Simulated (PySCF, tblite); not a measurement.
**C₅H₄F₄O: geometry, infrared bands and NMR shifts**

Wanted: the infrared bands and NMR shifts of C₅H₄F₄O (`O=C(F)C1(C(F)(F)F)CC1`), by calculation.

Computed with tblite 0.8.0 and PySCF 2.14.0, with density-fitted response routines of our own, on a single molecule in the gas phase. Atoms are numbered from 0 throughout.

**1. The starting structure**

14 atoms, charge 0, multiplicity 1; geometry from: force field or distance geometry start.

Bonds of the start (Å): O0–C1 1.21, C1–F2 1.34, C1–C3 1.48, C3–C4 1.49, C4–F5 1.34, C4–F6 1.35, C4–F7 1.36, C3–C8 1.53, C8–C9 1.51, C9–C3 1.54, C8–H10 1.09, C8–H11 1.08, C9–H12 1.09, C9–H13 1.09.

**2. Relaxing the molecule with GFN2-xTB**

The job: settings as JSON, then the geometry in Å.

```
{"job": {"kind": "relax", "xc": "GFN2-xTB", "basis": "xTB"}, "charge": 0, "multiplicity": 1}
O     -2.126900     1.300900    -0.084100
C     -0.919700     1.362100    -0.048500
F     -0.342900     2.567700    -0.018100
C     -0.050500     0.165700    -0.012500
C      1.399400     0.485900     0.055500
F      1.687500     1.209500     1.150300
F      2.170400    -0.624500     0.075400
F      1.778700     1.209100    -1.032000
C     -0.491100    -1.089500    -0.767200
C     -0.555100    -1.083500     0.736800
H     -1.440800    -1.056100    -1.309600
H      0.254600    -1.705400    -1.245400
H     -1.534600    -1.046200     1.211800
H      0.170600    -1.696300     1.265600
```

The run is started by

```bash
$ OMP_NUM_THREADS=1 python probes_run.py task.json out
```

One launch serves the whole session: the jobs run in the order shown.

What it wrote:

```text
step      E/eV     max force
  0    -972.06897    2.816
  1    -972.09194    3.751
  2    -972.16377    0.523
  3    -972.18187    0.520
  4    -972.21118    0.346
  5    -972.21808    0.217
  6    -972.22360    0.126
  7    -972.22465    0.100
  8    -972.22544    0.074
  9    -972.22620    0.089
 10    -972.22718    0.094
 11    -972.22790    0.091
 12    -972.22836    0.059
 13    -972.22871    0.061
 14    -972.22913    0.079
 15    -972.22957    0.066
 16    -972.22994    0.053
 17    -972.23019    0.033
 18    -972.23033    0.027
 19    -972.23040    0.023
 20    -972.23045    0.016
 21    -972.23048    0.015
 22    -972.23051    0.013
 23    -972.23052    0.007
```

Relaxation path:

| step | energy from step 0 (eV) | largest force (eV/Å) |
| --- | --- | --- |
| 0 | 0.0000 | 2.8164 |
| 1 | -0.0230 | 3.7505 |
| 2 | -0.0948 | 0.5230 |
| 3 | -0.1129 | 0.5202 |
| 4 | -0.1422 | 0.3457 |
| 5 | -0.1491 | 0.2167 |
| 6 | -0.1546 | 0.1259 |
| 7 | -0.1557 | 0.1004 |
| 8 | -0.1565 | 0.0736 |
| 9 | -0.1572 | 0.0886 |
| 10 | -0.1582 | 0.0942 |
| 11 | -0.1589 | 0.0906 |
| 12 | -0.1594 | 0.0592 |
| 13 | -0.1597 | 0.0605 |
| 14 | -0.1602 | 0.0794 |
| 15 | -0.1606 | 0.0657 |
| 16 | -0.1610 | 0.0531 |
| 17 | -0.1612 | 0.0328 |
| 18 | -0.1614 | 0.0271 |
| 19 | -0.1614 | 0.0233 |
| 20 | -0.1615 | 0.0163 |
| 21 | -0.1615 | 0.0147 |
| 22 | -0.1615 | 0.0125 |
| 23 | -0.1615 | 0.0067 |

Close pairs (by a distance rule), those that changed most:

| bond | before (Å) | after (Å) | change (Å) |
| --- | --- | --- | --- |
| O0–C1 | 1.209 | 1.181 | -0.029 |
| C3–C4 | 1.486 | 1.513 | +0.026 |
| C8–C9 | 1.505 | 1.481 | -0.025 |
| C4–F7 | 1.360 | 1.338 | -0.022 |
| C3–C9 | 1.542 | 1.521 | -0.021 |
| C1–F2 | 1.337 | 1.353 | +0.016 |
| C8–H10 | 1.094 | 1.079 | -0.015 |
| C9–H12 | 1.089 | 1.079 | -0.010 |

The end geometry stands in the next job.

**3. Harmonic vibrations with GFN2-xTB**

The job: settings as JSON, then the geometry in Å.

```
{"job": {"kind": "ir", "xc": "GFN2-xTB", "basis": "xTB"}, "charge": 0, "multiplicity": 1}
O     -2.178840     1.277052    -0.089510
C     -0.999508     1.311793    -0.044094
F     -0.353692     2.500075    -0.021558
C     -0.066809     0.163825    -0.005240
C      1.411175     0.481245     0.049037
F      1.746919     1.180432     1.139419
F      2.151095    -0.638397     0.076967
F      1.826572     1.178867    -1.014528
C     -0.500314    -1.085036    -0.756932
C     -0.554226    -1.079214     0.722940
H     -1.426063    -1.007590    -1.306531
H      0.276165    -1.647189    -1.253392
H     -1.517549    -0.998730     1.203246
H      0.184399    -1.637606     1.278007
```

What it wrote:

```text
mode    cm-1     km/mol
  1      44.6      2.14
  2      60.8      0.13
  3     139.9      4.15
  4     179.0      3.67
  5     234.0      0.22
  6     242.6      0.72
  7     316.7      2.01
  8     378.4     12.15
  9     401.8     11.95
 10     437.8     22.87
 11     523.7      3.15
 12     529.2      0.21
 13     610.0     44.92
 14     691.5     24.58
 15     707.0      0.93
 16     791.9      0.15
 17     868.2      6.19
 18     945.8      3.26
 19     964.1      6.89
 20     996.2    108.02
 21    1028.1     33.00
 22    1062.5    199.65
 23    1074.1    289.87
 24    1084.9     23.56
 25    1086.1     44.73
 26    1136.0    439.09
 27    1141.2      1.90
 28    1284.1    119.68
 29    1349.0     72.83
 30    1407.6      5.26
 31    1464.6      7.72
 32    1848.3    414.87
 33    3095.4      0.41
 34    3097.3      3.25
 35    3109.3      0.01
 36    3124.4      2.30
```

Which atoms move in the most intense modes:

| cm⁻¹ | km/mol | atoms |
| --- | --- | --- |
| 610 | 44.9 | O0 20 %, F2 20 %, C3 11 %, F7 10 % |
| 996 | 108.0 | C1 46 %, F2 18 % |
| 1062 | 199.7 | C4 56 %, F6 20 % |
| 1074 | 289.9 | C4 70 %, F5 11 %, F7 11 % |
| 1136 | 439.1 | C4 36 %, C1 17 % |
| 1284 | 119.7 | C3 56 %, C4 18 % |
| 1349 | 72.8 | C3 39 %, H10 11 %, H12 11 %, H11 10 % |
| 1848 | 414.9 | C1 61 %, O0 38 % |

**4. Shielding tensors: PBE0/pcSseg-1**

The job, as its differences from that of step 3:

```diff
@@ -1,2 +1,2 @@
-{"job": {"kind": "ir", "xc": "GFN2-xTB", "basis": "xTB"}, "charge": 0, "multiplicity": 1}
+{"job": {"kind": "nmr", "xc": "PBE0", "basis": "pcSseg-1"}, "charge": 0, "multiplicity": 1}
 O     -2.178840     1.277052    -0.089510
```

Level: GIAO PBE0/pcSseg-1 NMR shielding, non-relativistic, gas phase.

What it wrote:

```text
coarse grid: 13344 points
cycle   1  E = -666.4343780485  dE =  1.956e+00  |g| = 1.242e+00  |ddm| = 3.463e+00
cycle   2  E = -665.7750186675  dE =  6.594e-01  |g| = 2.324e+00  |ddm| = 2.295e+00
cycle   3  E = -666.6852180049  dE = -9.102e-01  |g| = 3.339e-01  |ddm| = 1.769e+00
cycle   4  E = -666.7036406158  dE = -1.842e-02  |g| = 1.052e-01  |ddm| = 2.827e-01
cycle   5  E = -666.7052122057  dE = -1.572e-03  |g| = 2.621e-02  |ddm| = 6.687e-02
cycle   6  E = -666.7053508357  dE = -1.386e-04  |g| = 7.506e-03  |ddm| = 2.535e-02
cycle   7  E = -666.7053609876  dE = -1.015e-05  |g| = 1.789e-03  |ddm| = 6.492e-03
cycle   8  E = -666.7053614728  dE = -4.852e-07  |g| = 5.363e-04  |ddm| = 1.529e-03
final grid: 135152 points
cycle   9  E = -666.8015196315  dE = -5.094e-05  |g| = 1.221e-02  |ddm| = 3.522e-02
cycle  10  E = -666.8014588117  dE =  6.082e-05  |g| = 2.211e-02  |ddm| = 2.359e-02
cycle  11  E = -666.8015470782  dE = -8.827e-05  |g| = 2.422e-03  |ddm| = 1.526e-02
cycle  12  E = -666.8015481872  dE = -1.109e-06  |g| = 3.358e-04  |ddm| = 1.855e-03
cycle  13  E = -666.8015481998  dE = -1.253e-08  |g| = 1.732e-04  |ddm| = 3.487e-04
cycle  14  E = -666.8015482046  dE = -4.802e-09  |g| = 3.842e-05  |ddm| = 1.287e-04
cycle  15  E = -666.8015482048  dE = -2.735e-10  |g| = 8.498e-06  |ddm| = 3.856e-05
converged SCF energy = -666.8015482048

GIAO shielding tensors (ppm)
atom      isotropic    diamagn.    paramagn.     s11        s22        s33       span
  0 O      -84.843     401.190    -486.033   -342.212   -184.485    272.167    614.379
  1 C       16.161     245.703    -229.541    -99.218     47.799     99.903    199.121
  2 F      113.812     476.240    -362.429   -135.477    212.830    264.082    399.559
  3 C      158.884     261.870    -102.986    123.168    136.196    217.288     94.120
  4 C       53.756     237.669    -183.913     48.042     55.660     57.568      9.526
  5 F      249.759     472.632    -222.874    164.944    247.467    336.866    171.921
  6 F      263.730     474.341    -210.611    182.786    260.282    348.123    165.337
  7 F      249.855     472.611    -222.756    165.061    247.620    336.883    171.822
  8 C      166.646     250.749     -84.103    135.333    174.710    189.895     54.561
  9 C      166.638     250.728     -84.090    135.294    174.720    189.899     54.605
 10 H       30.146      30.798      -0.651     24.708     26.695     39.036     14.328
 11 H       30.051      30.597      -0.545     24.100     27.939     38.114     14.014
 12 H       30.147      30.791      -0.644     24.716     26.692     39.032     14.316
 13 H       30.055      30.593      -0.538     24.108     27.938     38.120     14.012
```

It took 28 s on 1 thread of Arm Neoverse V1, shared host; peak memory 0.84 GiB.

The references, computed at this level on geometries of the same kind, shield at (ppm): 1H TMS 31.72, 13C TMS 186.9, 19F CFCl3 170.9, 17O H2O 336.1. Their shielding less the atom's gives the shift. The references are single molecules in the gas phase, so shifts against H2O, NH3 or PH3 are not on the usual liquid scales. Atoms listed in one row are averaged.

| atoms | environment | σ (ppm) | δ (ppm) | δ scaled to CDCl3 |
| --- | --- | --- | --- | --- |
| C1 | carbonyl carbon | 16.2 | 170.8 | 164.8 |
| C4 | CF3 carbon | 53.8 | 133.2 | 128.1 |
| C3 | three-membered-ring carbon | 158.9 | 28.0 | 25.5 |
| C8, C9 | three-membered-ring carbon | 166.6 | 20.3 | 17.9 |
| H11, H13 | hydrogen on a three-membered-ring carbon | 30.05 | 1.66 | 1.67 |
| H10, H12 | hydrogen on a three-membered-ring carbon | 30.15 | 1.57 | 1.59 |
| O0 | carbonyl oxygen | -84.8 | 420.9 | – |
| F2 | fluorine bonded to C | 113.8 | 57.1 | – |
| F5, F6, F7 | fluorine of a CF3 group | 254.4 | -83.5 | – |

The scaled column applies a straight-line fit of computed shieldings to shifts measured in CDCl3, and one for carbons that bear F (root-mean-square error 0.16 ppm for H, 1.9 ppm for C).

Charges from the same density, by scheme (e):

| atoms | Mulliken | IAO | Hirshfeld | ESP fit |
| --- | --- | --- | --- | --- |
| O0 | -0.35 | -0.39 | -0.22 | -0.44 |
| C1 | 0.73 | 0.62 | 0.24 | 0.70 |
| F2 | -0.26 | -0.27 | -0.08 | -0.23 |
| C3 | -0.73 | -0.12 | -0.04 | -0.19 |
| C4 | 0.96 | 0.81 | 0.26 | 0.46 |
| F5, F6, F7 | -0.26 | -0.28 | -0.09 | -0.16 |
| C8, C9 | -0.10 | -0.26 | -0.07 | -0.25 |

Mayer bond orders: O0–C1 2.05, C1–F2 1.00, C1–C3 0.95, C3–C4 0.94, C4–F5 1.01, C4–F6 0.98, C4–F7 1.01, C3–C8 0.89, C8–C9 0.98, C9–C3 0.89.

Ring of atoms C3, C8, C9: NICS(0) -44.6, NICS(1) -8.8, NICS(1)zz -25.3 ppm.

In rings of three or four atoms NICS is ruled by the nearby σ bonds, so it says little on aromaticity.

**5. Outcome**

| quantity | value |
| --- | --- |
| strongest single infrared mode (GFN2-xTB) | 1136 cm⁻¹, 439 km/mol |
| zero-point energy (GFN2-xTB) | 53.5 kcal/mol |
| 13C shifts against TMS (PBE0/pcSseg-1) | 170.8, 133.2, 28.0, 20.3 ppm |
| 1H shifts against TMS (PBE0/pcSseg-1) | 1.66, 1.57 ppm |
| 17O shifts against H2O (PBE0/pcSseg-1) | 420.9 ppm |
| 19F shifts against CFCl3 (PBE0/pcSseg-1) | 57.1, -83.5 ppm |

The optimisation took 23 steps and gained 0.162 eV; among the bonded pairs, O0–C1 changed most, from 1.209 to 1.181 Å. All 36 modes are real, so the xTB geometry is a minimum. The strongest single mode, at 1136 cm⁻¹, is spread over many atoms; the largest shares are those of C4, C1. GFN2-xTB is a fitted tight-binding method: band positions and strengths are rough. Its intensities can rank the bands wrongly. At PBE0/pcSseg-1: The widest tensor belongs to O0: span 614 ppm, with a paramagnetic part of -486 ppm.
